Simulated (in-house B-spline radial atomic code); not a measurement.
# Mc⁷⁴⁺: binding energies from hole states

Wanted: ΔSCF binding energies of Mc⁷⁴⁺.

Program: in-house B-spline radial atomic code version 1. Level of theory: Dirac-Hartree-Fock, average of configuration, Fermi nucleus, basis-set limit. These are calculated values, not measurements, unless marked.

## Step 1: The system

* element: moscovium (Z = 115)
* charge: +74
* electrons: 41
* configuration: [Kr] 4d5
* Hamiltonian: Dirac-Coulomb
* nucleus: Fermi, rms radius 6.104 fm

Outer shells as boxes (Hund's rule):

[Kr] 4d5
```
[Kr] core
4d [↑ ][↑ ][↑ ][↑ ][↑ ]
```

The boxes draw the filling by Hund's rule, which heavy ions in jj coupling don't follow; these runs average over all states of the configuration.

The configuration is taken from the isoelectronic series, and need not be the lowest at this charge.

Settings, as recorded:

```ini
Z = 115
electrons = 41.0
configuration = [Kr] 4d5
hamiltonian = dirac
method = hf
spin_polarised = False
nucleus = fermi
rms_radius = 6.103572572549927
mass_number = 290
atomic_mass = 290.196235
speed_of_light = 137.035999084
```

From the earlier run of the reference: total energy -45937.853425 hartree. Levels, eight at most:

```tsv
orbital	occupation	energy (eV)	<r> (bohr)
3p3/2	4	-12671.5	0.1162
3d3/2	4	-11897.9	0.09895
3d5/2	6	-11371.3	0.1052
4s1/2	2	-7614.65	0.2055
4p1/2	2	-7366.47	0.1997
4p3/2	4	-6288.94	0.2342
4d3/2	2	-5938.98	0.2215
4d5/2	3	-5756.16	0.2301
```

## Step 2: The 3d3/2 hole

In configurations, a minus sign after the shell means j = l − 1/2 and a plus sign j = l + 1/2; the count of electrons follows.

The settings differ from step 1 so:

```diff
@@ -1,4 +1,4 @@
 Z = 115
-electrons = 41.0
-configuration = [Kr] 4d5
+electrons = 40.0
+configuration = 1s2 2s2 2p6 3s2 3p6 3d-3 3d+6 4s2 4p6 4d5
 hamiltonian = dirac
```

The program writes no log. Results of the run, from its result record (rounded, main fields):

```text
{
  "status": "converged",
  "iterations": 8,
  "energy [hartree]": {"total": -45500.9787957, "kinetic": 69350.0021875, "nuclear": -121400.922398, "coulomb": 7039.37667026, "exact_exchange": -489.435255761},
  "breit [hartree]": {"gaunt": 93.13918, "retardation": -9.026583, "frequency_dependence": -2.874397},
  "qed [hartree]": {"uehling": -37.96852, "wichmann_kroll": 2.429611},
  "recoil [hartree]": 0.0426106,
  "orbitals [hartree, bohr; first row names the columns]": [
    ["name", "occ", "eps", "<r>"],
    ["1s1/2", 2.0, -7797.1228, 0.0093172],
    ["2s1/2", 2.0, -1763.6096, 0.038121],
    ["2p1/2", 2.0, -1725.0656, 0.029297],
    ["2p3/2", 4.0, -1259.333, 0.04317],
    ["3s1/2", 2.0, -608.98532, 0.10039],
    ["3p1/2", 2.0, -590.22263, 0.092437],
    ["3p3/2", 4.0, -473.09257, 0.11571],
    ["3d3/2", 3.0, -445.38279, 0.098311],
    ["3d5/2", 6.0, -425.89612, 0.10466],
    ["4s1/2", 2.0, -284.94726, 0.20436],
    ["4p1/2", 2.0, -275.9137, 0.19848],
    ["4p3/2", 4.0, -235.76485, 0.2326],
    ["4d3/2", 2.0, -223.03912, 0.2199],
    ["4d5/2", 3.0, -216.31277, 0.22804]
  ],
  "sum_r [bohr^k]": {"-1": 1056.839, "1": 4.957548, "2": 0.9523768},
  "energy_minus_base [hartree]": 436.87463
}
```

It took 0.41 s on 1 thread, shared host.

energy_minus_base is the energy less that of the reference run.

## Step 3: The 3d5/2 hole

The settings differ from step 2 so:

```diff
@@ -2,3 +2,3 @@
 electrons = 40.0
-configuration = 1s2 2s2 2p6 3s2 3p6 3d-3 3d+6 4s2 4p6 4d5
+configuration = 1s2 2s2 2p6 3s2 3p6 3d-4 3d+5 4s2 4p6 4d5
 hamiltonian = dirac
```

From the record:

```text
{
  "status": "converged",
  "iterations": 8,
  "energy [hartree]": {"total": -45520.2894177, "kinetic": 69409.6301292, "nuclear": -121490.755903, "coulomb": 7050.90807114, "exact_exchange": -490.071715107},
  "breit [hartree]": {"gaunt": 93.40516, "retardation": -9.030352, "frequency_dependence": -2.860519},
  "qed [hartree]": {"uehling": -37.96584, "wichmann_kroll": 2.429455},
  "recoil [hartree]": 0.04256373,
  "orbitals [hartree, bohr; first row names the columns]": [
    ["name", "occ", "eps", "<r>"],
    ["1s1/2", 2.0, -7796.3238, 0.0093172],
    ["2s1/2", 2.0, -1762.9658, 0.038125],
    ["2p1/2", 2.0, -1724.6097, 0.029308],
    ["2p3/2", 4.0, -1258.5107, 0.043169],
    ["3s1/2", 2.0, -608.75639, 0.10042],
    ["3p1/2", 2.0, -590.62366, 0.09245],
    ["3p3/2", 4.0, -472.66819, 0.11577],
    ["3d3/2", 4.0, -445.24829, 0.098505],
    ["3d5/2", 5.0, -425.61577, 0.10464],
    ["4s1/2", 2.0, -284.88699, 0.2044],
    ["4p1/2", 2.0, -275.90664, 0.19849],
    ["4p3/2", 4.0, -235.69261, 0.23266],
    ["4d3/2", 2.0, -223.11202, 0.21965],
    ["4d5/2", 3.0, -216.17501, 0.22828]
  ],
  "sum_r [bohr^k]": {"-1": 1057.62, "1": 4.952778, "2": 0.9515607},
  "energy_minus_base [hartree]": 417.564008
}
```

It took 0.57 s on 1 thread, shared host.

## Step 4: The 4s hole

The settings differ from step 3 so:

```diff
@@ -2,3 +2,3 @@
 electrons = 40.0
-configuration = 1s2 2s2 2p6 3s2 3p6 3d-4 3d+5 4s2 4p6 4d5
+configuration = 1s2 2s2 2p6 3s2 3p6 3d10 4s1 4p6 4d5
 hamiltonian = dirac
```

From the record:

```text
{
  "status": "converged",
  "iterations": 8,
  "energy [hartree]": {"total": -45658.0772219, "kinetic": 69371.2957143, "nuclear": -121684.122496, "coulomb": 7149.91560268, "exact_exchange": -495.166043032},
  "breit [hartree]": {"gaunt": 93.57664, "retardation": -9.059303, "frequency_dependence": -2.8789},
  "qed [hartree]": {"uehling": -37.72229, "wichmann_kroll": 2.415456},
  "recoil [hartree]": 0.04241281,
  "orbitals [hartree, bohr; first row names the columns]": [
    ["name", "occ", "eps", "<r>"],
    ["1s1/2", 2.0, -7792.9848, 0.0093169],
    ["2s1/2", 2.0, -1758.9649, 0.038133],
    ["2p1/2", 2.0, -1720.7218, 0.029306],
    ["2p3/2", 4.0, -1254.7655, 0.043188],
    ["3s1/2", 2.0, -606.01956, 0.10067],
    ["3p1/2", 2.0, -587.68648, 0.092633],
    ["3p3/2", 4.0, -470.58525, 0.11601],
    ["3d3/2", 4.0, -442.34297, 0.098823],
    ["3d5/2", 6.0, -422.92863, 0.10506],
    ["4s1/2", 1.0, -284.09185, 0.20486],
    ["4p1/2", 2.0, -274.54869, 0.19913],
    ["4p3/2", 4.0, -234.67605, 0.2335],
    ["4d3/2", 2.0, -222.1423, 0.22055],
    ["4d5/2", 3.0, -215.34928, 0.22901]
  ],
  "sum_r [bohr^k]": {"-1": 1059.293, "1": 4.867819, "2": 0.9229409},
  "energy_minus_base [hartree]": 279.776204
}
```

It took 0.5 s on 1 thread, shared host.

Radial density 4πr²n(r) and radial functions P(r) = rR(r):

```tsv
r (bohr)	4πr²n	4s1/2	4d5/2
0.000878	77.53	0.6240	0.0001
0.00126	107.5	0.7148	0.0002
0.00180	142.1	0.7889	0.0006
0.00258	177.7	0.8244	0.0016
0.00370	205.8	0.7849	0.0044
0.00531	215.7	0.6230	0.0118
0.00760	202.8	0.2964	0.0303
0.0109	181.0	-0.2060	0.0758
0.0156	182.4	-0.7788	0.1786
0.0224	216.4	-1.1454	0.3926
0.0321	228.8	-0.8694	0.7672
0.0460	192.3	0.2450	1.2637
0.0659	198.7	1.4843	1.5715
0.0944	210.8	1.2384	1.0643
0.135	117.9	-0.9459	-0.5585
0.194	83.81	-2.6185	-2.2008
0.278	48.94	-1.7661	-2.0608
0.398	5.365	-0.4093	-0.7555
0.570	0.05813	-0.0252	-0.0877
0.817	2.560e-05	-0.0002	-0.0021
```

Clear maxima of the radial density (full grid of the record): 0.0053, 0.027, 0.079 bohr.

## Step 5: The 4p1/2 hole

The settings differ from step 4 so:

```diff
@@ -2,3 +2,3 @@
 electrons = 40.0
-configuration = 1s2 2s2 2p6 3s2 3p6 3d10 4s1 4p6 4d5
+configuration = 1s2 2s2 2p6 3s2 3p6 3d10 4s2 4p-1 4p+4 4d5
 hamiltonian = dirac
```

From the record:

```text
{
  "status": "converged",
  "iterations": 8,
  "energy [hartree]": {"total": -45667.2077403, "kinetic": 69379.4265463, "nuclear": -121694.391776, "coulomb": 7143.73189966, "exact_exchange": -495.974410286},
  "breit [hartree]": {"gaunt": 93.3325, "retardation": -9.053676, "frequency_dependence": -2.898568},
  "qed [hartree]": {"uehling": -37.8707, "wichmann_kroll": 2.422335},
  "recoil [hartree]": 0.04304032,
  "orbitals [hartree, bohr; first row names the columns]": [
    ["name", "occ", "eps", "<r>"],
    ["1s1/2", 2.0, -7793.6682, 0.0093164],
    ["2s1/2", 2.0, -1759.3622, 0.038126],
    ["2p1/2", 2.0, -1720.8471, 0.02931],
    ["2p3/2", 4.0, -1255.0306, 0.043185],
    ["3s1/2", 2.0, -606.32005, 0.10057],
    ["3p1/2", 2.0, -587.63992, 0.092716],
    ["3p3/2", 4.0, -470.7441, 0.11601],
    ["3d3/2", 4.0, -442.4293, 0.098799],
    ["3d5/2", 6.0, -423.06736, 0.10505],
    ["4s1/2", 2.0, -283.66881, 0.20498],
    ["4p1/2", 1.0, -275.09098, 0.19898],
    ["4p3/2", 4.0, -234.94853, 0.23333],
    ["4d3/2", 2.0, -221.9517, 0.22063],
    ["4d5/2", 3.0, -215.47639, 0.22892]
  ],
  "sum_r [bohr^k]": {"-1": 1059.389, "1": 4.872649, "2": 0.9247415},
  "energy_minus_base [hartree]": 270.645685
}
```

It took 0.49 s on 1 thread, shared host.

## Step 6: The 4p3/2 hole

The settings differ from step 5 so:

```diff
@@ -2,3 +2,3 @@
 electrons = 40.0
-configuration = 1s2 2s2 2p6 3s2 3p6 3d10 4s2 4p-1 4p+4 4d5
+configuration = 1s2 2s2 2p6 3s2 3p6 3d10 4s2 4p-2 4p+3 4d5
 hamiltonian = dirac
```

From the record:

```text
{
  "status": "converged",
  "iterations": 8,
  "energy [hartree]": {"total": -45706.7826083, "kinetic": 69563.989005, "nuclear": -121941.721776, "coulomb": 7168.274192, "exact_exchange": -497.324029601},
  "breit [hartree]": {"gaunt": 93.69335, "retardation": -9.054755, "frequency_dependence": -2.817037},
  "qed [hartree]": {"uehling": -37.95211, "wichmann_kroll": 2.428419},
  "recoil [hartree]": 0.042496,
  "orbitals [hartree, bohr; first row names the columns]": [
    ["name", "occ", "eps", "<r>"],
    ["1s1/2", 2.0, -7792.181, 0.0093169],
    ["2s1/2", 2.0, -1758.5022, 0.03813],
    ["2p1/2", 2.0, -1720.1478, 0.029308],
    ["2p3/2", 4.0, -1254.1785, 0.043193],
    ["3s1/2", 2.0, -605.67106, 0.10061],
    ["3p1/2", 2.0, -587.22336, 0.092645],
    ["3p3/2", 4.0, -470.09038, 0.11617],
    ["3d3/2", 4.0, -441.87738, 0.098849],
    ["3d5/2", 6.0, -422.45105, 0.10509],
    ["4s1/2", 2.0, -283.39486, 0.20499],
    ["4p1/2", 2.0, -274.54494, 0.1992],
    ["4p3/2", 3.0, -234.73368, 0.23338],
    ["4d3/2", 2.0, -221.95773, 0.22068],
    ["4d5/2", 3.0, -215.03136, 0.22914]
  ],
  "sum_r [bohr^k]": {"-1": 1061.542, "1": 4.840756, "2": 0.9091907},
  "energy_minus_base [hartree]": 231.070817
}
```

It took 0.5 s on 1 thread, shared host.

## Step 7: The 4d hole

The settings differ from step 6 so:

```diff
@@ -2,3 +2,3 @@
 electrons = 40.0
-configuration = 1s2 2s2 2p6 3s2 3p6 3d10 4s2 4p-2 4p+3 4d5
+configuration = 1s2 2s2 2p6 3s2 3p6 3d10 4s2 4p6 4d4
 hamiltonian = dirac
```

From the record:

```text
{
  "status": "converged",
  "iterations": 8,
  "energy [hartree]": {"total": -45723.678827, "kinetic": 69591.9693952, "nuclear": -121982.087158, "coulomb": 7166.59767917, "exact_exchange": -500.158743284},
  "breit [hartree]": {"gaunt": 93.84608, "retardation": -9.085224, "frequency_dependence": -2.868402},
  "qed [hartree]": {"uehling": -37.95202, "wichmann_kroll": 2.428573},
  "recoil [hartree]": 0.04259806,
  "orbitals [hartree, bohr; first row names the columns]": [
    ["name", "occ", "eps", "<r>"],
    ["1s1/2", 2.0, -7791.9366, 0.0093171],
    ["2s1/2", 2.0, -1758.6157, 0.038131],
    ["2p1/2", 2.0, -1720.1335, 0.02931],
    ["2p3/2", 4.0, -1254.3464, 0.043191],
    ["3s1/2", 2.0, -605.86694, 0.1006],
    ["3p1/2", 2.0, -587.36458, 0.09264],
    ["3p3/2", 4.0, -470.30516, 0.11604],
    ["3d3/2", 4.0, -442.00453, 0.09884],
    ["3d5/2", 6.0, -422.5975, 0.10508],
    ["4s1/2", 2.0, -283.675, 0.20502],
    ["4p1/2", 2.0, -274.55436, 0.19919],
    ["4p3/2", 4.0, -234.69345, 0.23347],
    ["4d3/2", 1.6, -222.05703, 0.22063],
    ["4d5/2", 2.4, -215.28016, 0.22908]
  ],
  "sum_r [bohr^k]": {"-1": 1061.892, "1": 4.847856, "2": 0.9124019},
  "energy_minus_base [hartree]": 214.174598
}
```

Wall time 0.5 s (1 thread, shared host).

## Step 8: Binding energies

| hole | ΔSCF (eV) | −ε of the parent (eV) | −ε less ΔSCF (eV) |
| --- | --- | --- | --- |
| 3d3/2 | 11888.0 | 11897.9 | 9.97 |
| 3d5/2 | 11362.5 | 11371.3 | 8.76 |
| 4s | 7613.10 | 7614.65 | 1.56 |
| 4p1/2 | 7364.64 | 7366.47 | 1.82 |
| 4p3/2 | 6287.76 | 6288.94 | 1.19 |
| 4d | 5827.99 | - | - |

**Reading.** Koopmans' values overshoot, as they freeze the orbitals; relaxation lowers the cost by 10.0 eV for 3d3/2 and 1.19 eV for 4p3/2. The spin-orbit splitting of the 3d hole is 525.47 eV. Two partly filled shells share a symmetry and can mix in the average, which may lower the energy, in these hole states: 3d3/2; 3d5/2. A dash stands where an open shell is averaged over j, so that no single parent level belongs to the hole. Values are for the free ion, measured from the vacuum level.
